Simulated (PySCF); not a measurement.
# C₅H₉FN₂Si, a solvent cluster: NMR shifts and interaction energy, part 3 of 4

PySCF 2.14.0. Atoms count from 0, parts from 1. The steps go on from the part before.

## (8) NMR shieldings: 1400 fs

The job: settings as JSON, then the geometry in Å.

```
{"job": {"kind": "nmr", "xc": "PBE0", "basis": "pcSseg-1", "pop": false}, "charge": 0, "multiplicity": 1, "parts": [{"atoms": "0-11", "charge": 0, "multiplicity": 1}, {"atoms": "12-17", "charge": 0, "multiplicity": 1}]}
N      2.975752    -1.230421    -2.634590
C      3.145224    -0.572704    -1.681280
Si     3.420385     0.573220    -0.275174
C      2.433626     2.209795    -0.497437
C      0.967065     1.716251    -0.673170
F      1.059218     0.279377    -0.406583
H      3.150940    -0.116100     1.033899
H      4.833203     0.958784    -0.393879
H      2.860596     2.714668    -1.361482
H      2.521724     2.971853     0.348080
H      0.440168     2.051071     0.158469
H      0.528662     2.003874    -1.608334
C     -5.851600     2.246261     1.519358
C     -4.815795     1.822226     0.569478
N     -4.101653     1.526111    -0.266770
H     -5.890505     1.818335     2.535224
H     -5.752783     3.365586     1.708493
H     -6.798801     2.171031     1.091538
```

Level: GIAO PBE0/pcSseg-1 NMR shielding, non-relativistic, gas phase.

What it wrote:

```text
coarse grid: 15848 points
cycle   1  E = -693.9294738056  dE =  6.229e-01  |g| = 6.704e-01  |ddm| = 3.701e+00
cycle   2  E = -693.6838869529  dE =  2.456e-01  |g| = 1.286e+00  |ddm| = 1.341e+00
cycle   3  E = -694.0211909660  dE = -3.373e-01  |g| = 2.033e-01  |ddm| = 8.813e-01
cycle   4  E = -694.0286922607  dE = -7.501e-03  |g| = 8.194e-02  |ddm| = 1.526e-01
cycle   5  E = -694.0298005652  dE = -1.108e-03  |g| = 3.176e-02  |ddm| = 5.628e-02
cycle   6  E = -694.0299862899  dE = -1.857e-04  |g| = 1.241e-02  |ddm| = 2.357e-02
cycle   7  E = -694.0300169762  dE = -3.069e-05  |g| = 2.671e-03  |ddm| = 8.100e-03
cycle   8  E = -694.0300183244  dE = -1.348e-06  |g| = 6.955e-04  |ddm| = 2.113e-03
final grid: 149904 points
cycle   9  E = -694.0888373239  dE = -3.708e-05  |g| = 8.721e-03  |ddm| = 2.329e-02
cycle  10  E = -694.0888254653  dE =  1.186e-05  |g| = 1.200e-02  |ddm| = 1.392e-02
cycle  11  E = -694.0888539653  dE = -2.850e-05  |g| = 2.164e-03  |ddm| = 7.723e-03
cycle  12  E = -694.0888547755  dE = -8.102e-07  |g| = 8.134e-04  |ddm| = 1.589e-03
cycle  13  E = -694.0888549082  dE = -1.327e-07  |g| = 2.225e-04  |ddm| = 5.187e-04
cycle  14  E = -694.0888549172  dE = -8.964e-09  |g| = 4.365e-05  |ddm| = 1.475e-04
cycle  15  E = -694.0888549175  dE = -3.156e-10  |g| = 2.407e-05  |ddm| = 4.567e-05
converged SCF energy = -694.0888549175

GIAO shielding tensors (ppm)
atom      isotropic    diamagn.    paramagn.     s11        s22        s33       span
  0 N     -111.915     338.224    -450.139   -333.404   -284.981    282.638    616.041
  1 C       55.075     261.901    -206.826    -67.535    -57.374    290.135    357.670
  2 Si     438.295     877.732    -439.437    398.776    443.989    472.120     73.345
  3 C      159.894     258.325     -98.430    125.287    165.040    189.356     64.068
  4 C       97.532     244.793    -147.261     46.094     71.605    174.896    128.802
  5 F      325.477     480.857    -155.380    203.268    327.200    445.962    242.694
  6 H       26.631      28.529      -1.897     23.817     24.385     31.691      7.874
  7 H       27.490      24.634       2.855     24.042     25.617     32.810      8.768
  8 H       29.634      28.756       0.878     26.512     27.379     35.010      8.499
  9 H       28.614      29.191      -0.578     24.555     26.806     34.479      9.924
 10 H       27.164      35.671      -8.507     21.781     27.611     32.100     10.319
 11 H       26.647      32.641      -5.994     22.200     26.618     31.122      8.923
 12 C      184.534     239.979     -55.444    173.148    178.959    201.495     28.347
 13 C       69.130     264.750    -195.620    -42.424    -40.978    290.791    333.215
 14 N      -33.664     344.044    -377.708   -214.132   -201.994    315.133    529.265
 15 H       29.503      28.417       1.086     25.108     26.758     36.643     11.534
 16 H       28.743      24.119       4.624     24.188     26.794     35.245     11.057
 17 H       30.932      21.293       9.639     26.163     28.728     37.907     11.744
```

Run time: 46 s. Hardware: 1 thread of Arm Neoverse N1, shared host; peak memory 0.92 GiB.

In short: σ C1 55.1, C13 69.1, C4 97.5, C3 159.9, H6 26.63, H11 26.65 ppm.

## (9) Interaction energy: M06-2X-D3(0)/def2-SVP, 1400 fs

Settings changed since step 8:

```diff
@@ -1,2 +1,2 @@
-{"job": {"kind": "nmr", "xc": "PBE0", "basis": "pcSseg-1", "pop": false}, "charge": 0, "multiplicity": 1, "parts": [{"atoms": "0-11", "charge": 0, "multiplicity": 1}, {"atoms": "12-17", "charge": 0, "multiplicity": 1}]}
+{"job": {"kind": "inter", "xc": "M06-2X", "basis": "def2-SVP", "disp": "d3zero"}, "charge": 0, "multiplicity": 1, "parts": [{"atoms": "0-11", "charge": 0, "multiplicity": 1}, {"atoms": "12-17", "charge": 0, "multiplicity": 1}]}
 N      2.975752    -1.230421    -2.634590
```

With the program's defaults for keys left out, this is: M06-2X-D3(0)/def2-SVP interaction energy, counterpoise and uncorrected, gas phase.

What it wrote:

```text
part 1, own basis, geometry of the cluster
coarse grid: 47208 points
cycle   1  E = -561.4741321151  dE =  4.750e-01  |g| = 5.622e-01  |ddm| = 3.411e+00
cycle   2  E = -561.4163002337  dE =  5.783e-02  |g| = 8.165e-01  |ddm| = 9.653e-01
cycle   3  E = -561.5475455606  dE = -1.312e-01  |g| = 1.270e-01  |ddm| = 5.667e-01
cycle   4  E = -561.5501865214  dE = -2.641e-03  |g| = 6.944e-02  |ddm| = 1.229e-01
cycle   5  E = -561.5511692149  dE = -9.827e-04  |g| = 9.838e-03  |ddm| = 5.194e-02
cycle   6  E = -561.5511906881  dE = -2.147e-05  |g| = 3.042e-03  |ddm| = 1.339e-02
cycle   7  E = -561.5511931264  dE = -2.438e-06  |g| = 7.235e-04  |ddm| = 3.493e-03
final grid: 100384 points
cycle   8  E = -561.5507576049  dE = -3.957e-06  |g| = 8.771e-04  |ddm| = 8.016e-03
cycle   9  E = -561.5507575682  dE =  3.672e-08  |g| = 1.131e-03  |ddm| = 1.683e-03
cycle  10  E = -561.5507578336  dE = -2.654e-07  |g| = 2.789e-04  |ddm| = 8.424e-04
cycle  11  E = -561.5507578508  dE = -1.717e-08  |g| = 9.031e-05  |ddm| = 2.629e-04
cycle  12  E = -561.5507578527  dE = -1.981e-09  |g| = 2.492e-05  |ddm| = 9.878e-05
cycle  13  E = -561.5507578529  dE = -1.396e-10  |g| = 4.752e-06  |ddm| = 2.539e-05
converged SCF energy = -561.5507578529

part 2, own basis, geometry of the cluster
coarse grid: 22896 points
cycle   1  E = -132.5323043644  dE =  3.200e-01  |g| = 4.250e-01  |ddm| = 2.530e+00
cycle   2  E = -132.4539370946  dE =  7.837e-02  |g| = 7.688e-01  |ddm| = 8.626e-01
cycle   3  E = -132.5831332266  dE = -1.292e-01  |g| = 2.825e-02  |ddm| = 5.140e-01
cycle   4  E = -132.5833453066  dE = -2.121e-04  |g| = 1.129e-02  |ddm| = 6.340e-02
cycle   5  E = -132.5833790970  dE = -3.379e-05  |g| = 2.559e-03  |ddm| = 1.377e-02
cycle   6  E = -132.5833808082  dE = -1.711e-06  |g| = 7.278e-04  |ddm| = 3.819e-03
final grid: 49528 points
cycle   7  E = -132.5831314302  dE = -9.459e-07  |g| = 1.131e-03  |ddm| = 5.036e-03
cycle   8  E = -132.5831310397  dE =  3.906e-07  |g| = 1.812e-03  |ddm| = 2.057e-03
cycle   9  E = -132.5831317235  dE = -6.839e-07  |g| = 1.606e-04  |ddm| = 1.184e-03
cycle  10  E = -132.5831317299  dE = -6.389e-09  |g| = 3.346e-05  |ddm| = 1.635e-04
cycle  11  E = -132.5831317302  dE = -2.944e-10  |g| = 8.247e-06  |ddm| = 4.581e-05
converged SCF energy = -132.5831317302

part 1, own basis, relaxed alone: E = -561.5617120613 (as before)

part 2, own basis, relaxed alone: E = -132.5906023418 (as before)

cluster
final grid: 149904 points
cycle   1  E = -694.1344286908  dE = -8.061e-05  |g| = 3.472e-03  |ddm| = 9.370e-02
cycle   2  E = -694.1344300043  dE = -1.313e-06  |g| = 3.195e-03  |ddm| = 9.992e-03
cycle   3  E = -694.1344319990  dE = -1.995e-06  |g| = 1.214e-03  |ddm| = 2.966e-03
cycle   4  E = -694.1344323056  dE = -3.066e-07  |g| = 2.628e-04  |ddm| = 1.052e-03
cycle   5  E = -694.1344323230  dE = -1.740e-08  |g| = 6.448e-05  |ddm| = 3.473e-04
cycle   6  E = -694.1344323240  dE = -9.677e-10  |g| = 3.029e-05  |ddm| = 1.182e-04
converged SCF energy = -694.1344323240

part 1 in the basis of the cluster
final grid: 149904 points
cycle   1  E = -561.5507596872  dE = -1.627e-06  |g| = 1.118e-04  |ddm| = 1.023e-02
cycle   2  E = -561.5507596954  dE = -8.193e-09  |g| = 1.014e-05  |ddm| = 5.675e-04
cycle   3  E = -561.5507596955  dE = -4.331e-11  |g| = 8.773e-06  |ddm| = 4.688e-05
converged SCF energy = -561.5507596955

part 2 in the basis of the cluster
final grid: 149904 points
cycle   1  E = -132.5831678596  dE = -3.615e-05  |g| = 7.176e-04  |ddm| = 7.075e-02
cycle   2  E = -132.5831682683  dE = -4.087e-07  |g| = 1.218e-04  |ddm| = 5.687e-03
cycle   3  E = -132.5831682687  dE = -3.909e-10  |g| = 1.760e-04  |ddm| = 6.331e-04
cycle   4  E = -132.5831682753  dE = -6.602e-09  |g| = 1.391e-05  |ddm| = 1.173e-04
cycle   5  E = -132.5831682753  dE = -4.897e-11  |g| = 9.785e-07  |ddm| = 1.391e-05
converged SCF energy = -132.5831682753

Interaction energy (kcal/mol)
  counterpoise       -0.402
  uncorrected        -0.426
  dispersion part    -0.086
  deformation        11.562
  binding            11.160

Decomposition of the uncorrected value (kcal/mol)
  electrostatic      -0.265
  Pauli              -0.023
  orbital            -0.053
  dispersion         -0.086

Charge of each part in the cluster: -0.000 0.000
```

Run time: 52 s. Hardware: 1 thread of Arm Neoverse N1, shared host; peak memory 0.63 GiB.

In short: -0.40 kcal/mol with counterpoise, basis-set superposition error 0.02.

## (10) Shielding tensors: 1700 fs

The job: settings as JSON, then the geometry in Å.

```
{"job": {"kind": "nmr", "xc": "PBE0", "basis": "pcSseg-1", "pop": false}, "charge": 0, "multiplicity": 1, "parts": [{"atoms": "0-11", "charge": 0, "multiplicity": 1}, {"atoms": "12-17", "charge": 0, "multiplicity": 1}]}
N      1.877058    -1.828293    -2.229223
C      2.255401    -0.831600    -1.724034
Si     3.069594     0.635488    -0.937943
C      2.157883     2.327431    -1.430321
C      0.956845     2.381902    -0.434430
F      0.937987     1.054239     0.059173
H      3.466321     0.361588     0.416409
H      4.296855     0.772906    -1.687651
H      1.783510     2.182950    -2.448265
H      2.656550     3.288720    -1.405832
H      1.158701     3.023906     0.416089
H      0.049051     2.701676    -0.899331
C     -4.970724     2.464994     2.263396
C     -4.380406     2.230044     0.997092
N     -3.768341     2.140048     0.041854
H     -5.176177     3.541090     2.434380
H     -5.920596     1.969455     2.426594
H     -4.305225     2.114212     3.114425
```

Level: GIAO PBE0/pcSseg-1 NMR shielding, non-relativistic, gas phase.

What it wrote:

```text
coarse grid: 15848 points
cycle   1  E = -693.9383213343  dE =  6.593e-01  |g| = 6.539e-01  |ddm| = 3.708e+00
cycle   2  E = -693.7034018334  dE =  2.349e-01  |g| = 1.248e+00  |ddm| = 1.324e+00
cycle   3  E = -694.0248706641  dE = -3.215e-01  |g| = 2.188e-01  |ddm| = 8.740e-01
cycle   4  E = -694.0337778203  dE = -8.907e-03  |g| = 7.847e-02  |ddm| = 1.551e-01
cycle   5  E = -694.0347215789  dE = -9.438e-04  |g| = 3.666e-02  |ddm| = 5.517e-02
cycle   6  E = -694.0349885164  dE = -2.669e-04  |g| = 1.171e-02  |ddm| = 2.597e-02
cycle   7  E = -694.0350153883  dE = -2.687e-05  |g| = 2.300e-03  |ddm| = 7.884e-03
cycle   8  E = -694.0350163610  dE = -9.727e-07  |g| = 6.564e-04  |ddm| = 1.979e-03
final grid: 149904 points
cycle   9  E = -694.0927085277  dE = -3.273e-05  |g| = 8.690e-03  |ddm| = 2.308e-02
cycle  10  E = -694.0926978726  dE =  1.066e-05  |g| = 1.165e-02  |ddm| = 1.362e-02
cycle  11  E = -694.0927246951  dE = -2.682e-05  |g| = 2.275e-03  |ddm| = 7.583e-03
cycle  12  E = -694.0927256632  dE = -9.681e-07  |g| = 8.035e-04  |ddm| = 1.589e-03
cycle  13  E = -694.0927257929  dE = -1.297e-07  |g| = 1.976e-04  |ddm| = 5.105e-04
cycle  14  E = -694.0927257997  dE = -6.740e-09  |g| = 4.515e-05  |ddm| = 1.319e-04
cycle  15  E = -694.0927258000  dE = -3.092e-10  |g| = 2.690e-05  |ddm| = 4.820e-05
converged SCF energy = -694.0927258000

GIAO shielding tensors (ppm)
atom      isotropic    diamagn.    paramagn.     s11        s22        s33       span
  0 N     -117.699     337.948    -455.647   -334.329   -313.404    294.634    628.963
  1 C       53.441     260.908    -207.467    -66.864    -61.703    288.890    355.754
  2 Si     440.289     876.692    -436.403    385.882    464.160    470.826     84.944
  3 C      154.144     261.521    -107.377    109.721    167.394    185.317     75.596
  4 C      100.907     241.542    -140.636     63.048     73.046    166.626    103.578
  5 F      336.296     482.013    -145.717    212.695    331.729    464.463    251.768
  6 H       27.528      28.320      -0.792     24.589     25.368     32.627      8.038
  7 H       27.683      24.678       3.005     24.115     26.025     32.910      8.795
  8 H       29.056      32.299      -3.243     26.345     27.590     33.234      6.889
  9 H       29.883      28.643       1.239     25.636     27.809     36.203     10.568
 10 H       27.264      31.675      -4.412     23.120     26.516     32.154      9.034
 11 H       26.893      32.857      -5.963     22.835     26.622     31.222      8.387
 12 C      185.942     247.797     -61.856    178.767    180.302    198.755     19.988
 13 C       67.992     269.212    -201.220    -44.890    -44.066    292.932    337.822
 14 N      -33.397     345.146    -378.543   -206.838   -201.054    307.701    514.540
 15 H       29.236      22.940       6.296     24.665     27.089     35.953     11.287
 16 H       30.138      24.185       5.953     25.627     27.397     37.391     11.763
 17 H       28.559      32.854      -4.296     23.838     26.850     34.988     11.149
```

Run time: 47 s. Hardware: 1 thread of Arm Neoverse N1, shared host; peak memory 0.94 GiB.

In short: σ C1 53.4, C13 68.0, C4 100.9, C3 154.1, H11 26.89, H10 27.26 ppm.

## (11) Counterpoise and decomposition: M06-2X-D3(0)/def2-SVP, 1700 fs

Settings changed since step 10:

```diff
@@ -1,2 +1,2 @@
-{"job": {"kind": "nmr", "xc": "PBE0", "basis": "pcSseg-1", "pop": false}, "charge": 0, "multiplicity": 1, "parts": [{"atoms": "0-11", "charge": 0, "multiplicity": 1}, {"atoms": "12-17", "charge": 0, "multiplicity": 1}]}
+{"job": {"kind": "inter", "xc": "M06-2X", "basis": "def2-SVP", "disp": "d3zero"}, "charge": 0, "multiplicity": 1, "parts": [{"atoms": "0-11", "charge": 0, "multiplicity": 1}, {"atoms": "12-17", "charge": 0, "multiplicity": 1}]}
 N      1.877058    -1.828293    -2.229223
```

Level: M06-2X-D3(0)/def2-SVP interaction energy, counterpoise and uncorrected, gas phase.

What it wrote:

```text
part 1, own basis, geometry of the cluster
coarse grid: 47208 points
cycle   1  E = -561.4777610589  dE =  4.775e-01  |g| = 5.495e-01  |ddm| = 3.419e+00
cycle   2  E = -561.4183031036  dE =  5.946e-02  |g| = 8.021e-01  |ddm| = 9.223e-01
cycle   3  E = -561.5469848753  dE = -1.287e-01  |g| = 1.401e-01  |ddm| = 5.536e-01
cycle   4  E = -561.5504944437  dE = -3.510e-03  |g| = 6.389e-02  |ddm| = 1.251e-01
cycle   5  E = -561.5513258851  dE = -8.314e-04  |g| = 9.042e-03  |ddm| = 4.878e-02
cycle   6  E = -561.5513440520  dE = -1.817e-05  |g| = 3.063e-03  |ddm| = 1.278e-02
cycle   7  E = -561.5513464674  dE = -2.415e-06  |g| = 6.962e-04  |ddm| = 3.451e-03
final grid: 100384 points
cycle   8  E = -561.5510385910  dE = -4.699e-06  |g| = 1.437e-03  |ddm| = 8.560e-03
cycle   9  E = -561.5510380696  dE =  5.214e-07  |g| = 2.215e-03  |ddm| = 2.629e-03
cycle  10  E = -561.5510391128  dE = -1.043e-06  |g| = 3.587e-04  |ddm| = 1.495e-03
cycle  11  E = -561.5510391406  dE = -2.782e-08  |g| = 1.144e-04  |ddm| = 3.352e-04
cycle  12  E = -561.5510391441  dE = -3.501e-09  |g| = 2.031e-05  |ddm| = 1.428e-04
cycle  13  E = -561.5510391442  dE = -1.089e-10  |g| = 6.885e-06  |ddm| = 2.535e-05
converged SCF energy = -561.5510391442

part 2, own basis, geometry of the cluster
coarse grid: 22896 points
cycle   1  E = -132.5361211302  dE =  3.597e-01  |g| = 4.173e-01  |ddm| = 2.543e+00
cycle   2  E = -132.4619391946  dE =  7.418e-02  |g| = 7.523e-01  |ddm| = 8.722e-01
cycle   3  E = -132.5858293070  dE = -1.239e-01  |g| = 3.003e-02  |ddm| = 5.132e-01
cycle   4  E = -132.5860521188  dE = -2.228e-04  |g| = 1.335e-02  |ddm| = 6.827e-02
cycle   5  E = -132.5860993758  dE = -4.726e-05  |g| = 2.389e-03  |ddm| = 1.574e-02
cycle   6  E = -132.5861008812  dE = -1.505e-06  |g| = 7.744e-04  |ddm| = 3.838e-03
final grid: 49528 points
cycle   7  E = -132.5859037690  dE = -1.292e-06  |g| = 1.109e-03  |ddm| = 5.060e-03
cycle   8  E = -132.5859034529  dE =  3.162e-07  |g| = 1.711e-03  |ddm| = 1.929e-03
cycle   9  E = -132.5859040577  dE = -6.048e-07  |g| = 1.916e-04  |ddm| = 1.151e-03
cycle  10  E = -132.5859040665  dE = -8.861e-09  |g| = 3.758e-05  |ddm| = 1.745e-04
cycle  11  E = -132.5859040669  dE = -3.890e-10  |g| = 8.141e-06  |ddm| = 5.279e-05
converged SCF energy = -132.5859040669

part 1, own basis, relaxed alone: E = -561.5617120613 (as before)

part 2, own basis, relaxed alone: E = -132.5906023418 (as before)

cluster
final grid: 149904 points
cycle   1  E = -694.1380386424  dE = -2.770e-04  |g| = 5.531e-03  |ddm| = 1.492e-01
cycle   2  E = -694.1380397727  dE = -1.130e-06  |g| = 6.549e-03  |ddm| = 1.923e-02
cycle   3  E = -694.1380484874  dE = -8.715e-06  |g| = 1.767e-03  |ddm| = 5.155e-03
cycle   4  E = -694.1380491735  dE = -6.861e-07  |g| = 3.283e-04  |ddm| = 1.906e-03
cycle   5  E = -694.1380491948  dE = -2.128e-08  |g| = 2.344e-04  |ddm| = 6.836e-04
cycle   6  E = -694.1380492062  dE = -1.140e-08  |g| = 6.507e-05  |ddm| = 1.977e-04
cycle   7  E = -694.1380492071  dE = -9.854e-10  |g| = 1.071e-05  |ddm| = 5.935e-05
converged SCF energy = -694.1380492071

part 1 in the basis of the cluster
final grid: 149904 points
cycle   1  E = -561.5510444683  dE = -5.310e-06  |g| = 2.122e-04  |ddm| = 1.680e-02
cycle   2  E = -561.5510444998  dE = -3.150e-08  |g| = 1.959e-05  |ddm| = 9.995e-04
cycle   3  E = -561.5510445001  dE = -2.476e-10  |g| = 1.135e-05  |ddm| = 9.457e-05
converged SCF energy = -561.5510445001

part 2 in the basis of the cluster
final grid: 149904 points
cycle   1  E = -132.5860874752  dE = -1.833e-04  |g| = 1.980e-03  |ddm| = 1.199e-01
cycle   2  E = -132.5860904610  dE = -2.986e-06  |g| = 6.774e-04  |ddm| = 1.285e-02
cycle   3  E = -132.5860903914  dE =  6.959e-08  |g| = 9.782e-04  |ddm| = 1.880e-03
cycle   4  E = -132.5860905963  dE = -2.049e-07  |g| = 6.107e-05  |ddm| = 6.786e-04
cycle   5  E = -132.5860905973  dE = -9.891e-10  |g| = 4.023e-06  |ddm| = 6.508e-05
converged SCF energy = -132.5860905973

Interaction energy (kcal/mol)
  counterpoise       -0.688
  uncorrected        -0.808
  dispersion part    -0.114
  deformation         9.638
  binding             8.951

Decomposition of the uncorrected value (kcal/mol)
  electrostatic      -0.440
  Pauli              -0.074
  orbital            -0.180
  dispersion         -0.114

Charge of each part in the cluster: -0.000 0.000
```

Run time: 56 s. Hardware: 1 thread of Arm Neoverse N1, shared host; peak memory 0.62 GiB.

In short: -0.69 kcal/mol with counterpoise, basis-set superposition error 0.12.

(Part 3 of 4 ends here.)
